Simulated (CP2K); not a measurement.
# GFN1-xTB run of CH7GaSn (SMILES [CH3][SnH2][GaH2])

Aim: the vertical ionisation energy of CH7GaSn at GFN1-xTB, from 2 runs. 

The calculation is run with CP2K 2026.2.

4 further runs of the same task are left out: 1 that didn't finish, 3 set aside as unsound or not needed.

**1. Starting point**

CH7GaSn: 10 atoms, total charge 0, spin state singlet. SMILES: `[CH3][SnH2][GaH2]`. The shape is that of a PBE0-D4/def2-TZVP optimisation.

Bond lengths: C1–Sn2 2.149 Å, Sn2–Ga3 2.622 Å, C1–H4 1.090 Å, C1–H5 1.090 Å, C1–H6 1.090 Å, Sn2–H7 1.717 Å, Sn2–H8 1.717 Å, Ga3–H9 1.576 Å, Ga3–H10 1.574 Å. Some angles: C1–Sn2–Ga3 113.9°, C1–Sn2–H7 107.9°, C1–Sn2–H8 108.0°, Ga3–Sn2–H7 110.2°, Ga3–Sn2–H8 110.6°, Sn2–C1–H4 109.9°, Sn2–C1–H5 110.0°, Sn2–C1–H6 110.0°, Sn2–Ga3–H9 121.1°, Sn2–Ga3–H10 120.9°.

**2. The energy at GFN1-xTB**

The input, molecule.xyz:

```xyz
10

C     -1.630300     0.570100    -0.523900
Sn     0.239600    -0.482300    -0.646800
Ga     1.786900    -0.142600     1.442100
H     -2.223300     0.378200    -1.418300
H     -2.188000     0.236900     0.351500
H     -1.449600     1.641800    -0.439900
H     -0.106900    -2.150300    -0.863700
H      1.039800     0.025500    -2.078600
H      1.310700     0.711500     2.677700
H      3.221300    -0.788900     1.499900
```

The input, job.inp:

```
&global
 project job
 run_type ENERGY
 print_level MEDIUM
&end global
&force_eval
 method QS
 &dft
  charge 0
  multiplicity 1
  ! Quickstep
  &qs
   method XTB
   eps_default 1.0E-10
   &xtb
    gfn_type 1
    check_atomic_charges F
   &end xtb
  &end qs
  ! cluster boundary conditions
  &poisson
   periodic NONE
   poisson_solver ANALYTIC
  &end poisson
  ! SCF settings
  &scf
   scf_guess ATOMIC
   eps_scf 1.0E-07
   max_scf 150
   added_mos 8
   &diagonalization
    algorithm STANDARD
   &end diagonalization
   &mixing
    method DIRECT_P_MIXING
    alpha 0.4
   &end mixing
  &end scf
  ! extra output
  &print
   &moments
    periodic F
    reference COM
    max_moment 1
   &end moments
   &mo ON
    energies T
    occupation_numbers T
    ndigits 6
    &each
     qs_scf 0
    &end each
    add_last NUMERIC
   &end mo
   &hirshfeld OFF
   &end hirshfeld
  &end print
 &end dft
 &subsys
  &cell
   abc [angstrom] 13.4 11.8 12.8
   periodic NONE
  &end cell
  &topology
   coord_file_name molecule.xyz
   coord_file_format XYZ
   &center_coordinates
   &end center_coordinates
  &end topology
 &end subsys
&end force_eval
```

The run is started by

```sh
$ OMP_NUM_THREADS=1 cp2k.psmp job.inp > job.out
```

What it wrote:

```text
CP2K| version string:                                       CP2K version 2026.2
[...]
 GLOBAL| Method name                                                        CP2K
[...]
 GLOBAL| Run type                                                         ENERGY
[...]
                             - Atoms:                                         10
[...]
                             - Spherical basis functions:                     36
[...]
 Number of electrons:                                                         18
[...]
     1 P_Mix/Diag. 0.40E+00    0.0     0.28832770        -9.6783287971 -9.68E+00
[...]
    11 DIIS/Diag.  0.91E-07    0.0     0.00000009        -9.6893599853 -1.24E-14
  *** SCF run converged in    11 steps ***
[...]
 TB_DIPOLE| Moment [Debye]          0.58451769      -0.12400587       0.32330287
 TB_DIPOLE| Derivative [a.u.]       0.00000000       0.00000000       0.00000000
[...]
 ENERGY| Total FORCE_EVAL ( QS ) energy [hartree]             -9.689359985281669
[...]
```

Wall time 0.34 s (1 thread of Arm Neoverse V1, shared host).

**3. The doublet cation**

molecule.xyz is that of step 2.

The input, mol.inp:

```
&FORCE_EVAL
 METHOD QUICKSTEP
 &DFT
  CHARGE 1
  MULTIPLICITY 2
  LSD T
  ! Quickstep
  &QS
   METHOD XTB
   EPS_DEFAULT 1.0E-10
   &XTB
    GFN_TYPE 1
    CHECK_ATOMIC_CHARGES F
   &END XTB
  &END QS
  ! isolated system
  &POISSON
   PERIODIC NONE
   POISSON_SOLVER ANALYTIC
  &END POISSON
  &SCF
   SCF_GUESS ATOMIC
   EPS_SCF 1.0E-07
   MAX_SCF 150
   ADDED_MOS 8
   &DIAGONALIZATION
    ALGORITHM STANDARD
   &END DIAGONALIZATION
   &MIXING
    METHOD BROYDEN_MIXING
    ALPHA 0.4
    NBUFFER 8
   &END MIXING
  &END SCF
  ! extra output
  &PRINT
   &MOMENTS
    PERIODIC F
    REFERENCE COM
    MAX_MOMENT 1
   &END MOMENTS
   &MO ON
    ENERGIES T
    OCCUPATION_NUMBERS T
    NDIGITS 6
    &EACH
     QS_SCF 0
    &END EACH
    ADD_LAST NUMERIC
   &END MO
   &HIRSHFELD OFF
   &END HIRSHFELD
  &END PRINT
 &END DFT
 ! structure
 &SUBSYS
  &CELL
   ABC 13.4 11.8 12.8
   PERIODIC NONE
  &END CELL
  &TOPOLOGY
   COORD_FILE_NAME molecule.xyz
   COORD_FILE_FORMAT XYZ
   &CENTER_COORDINATES
   &END CENTER_COORDINATES
  &END TOPOLOGY
 &END SUBSYS
&END FORCE_EVAL

&GLOBAL
 PROJECT_NAME mol
 RUN_TYPE ENERGY
 PRINT_LEVEL MEDIUM
&END GLOBAL
```

The run is started by

```sh
$ OMP_NUM_THREADS=1 cp2k.psmp -i mol.inp > mol.out 2>&1
```

What it wrote:

```text
CP2K| version string:                                       CP2K version 2026.2
[...]
 GLOBAL| Method name                                                        CP2K
[...]
 GLOBAL| Run type                                                         ENERGY
[...]
                             - Atoms:                                         10
[...]
                             - Spherical basis functions:                     36
[...]
 Number of electrons:                                                          9
[...]
     1 NoMix/Diag. 0.40E+00    0.0     0.19987509        -9.1723118777 -9.17E+00
[...]
    67 Broy./Diag. 0.40E+00    0.0     0.00000004        -9.1925603909 -4.52E-08
  *** SCF run converged in    67 steps ***
[...]
 TB_DIPOLE| Moment [Debye]          0.32904834       0.48292931       1.18131056
 TB_DIPOLE| Derivative [a.u.]       0.00000000       0.00000000       0.00000000
[...]
 ENERGY| Total FORCE_EVAL ( QS ) energy [hartree]             -9.192560390870277
[...]
```

Wall time 0.5 s (1 thread of Arm Neoverse V1, shared host).

**4. Outcome**

At GFN1-xTB:

| quantity | value |
| --- | --- |
| singlet CH7GaSn: total energy | -9.68936 Eh |
| singlet CH7GaSn: dipole moment (from atomic charges alone) | 0.68 D |
| singlet CH7GaSn: HOMO energy | -11.01 eV |
| singlet CH7GaSn: LUMO energy | -6.33 eV |
| singlet CH7GaSn: HOMO–LUMO gap | 4.68 eV |
| singlet CH7GaSn: dispersion energy | -7.23 kJ/mol |
| doublet cation: total energy | -9.19256 Eh |
| doublet cation: HOMO energy (highest over α and β) | -16.04 eV |
| doublet cation: LUMO energy (lowest over α and β) | -16.04 eV |
| doublet cation: dispersion energy | -7.23 kJ/mol |
| vertical ionisation energy (to the doublet cation) | 13.519 eV |

What this shows: The vertical ionisation energy comes to 13.52 eV (312 kcal/mol). xTB total energies overstate such differences by several eV unless an empirical shift is taken off; none is applied here. The dipole (singlet CH7GaSn) comes from point charges on the atoms alone, without atomic dipoles, so it is partial.
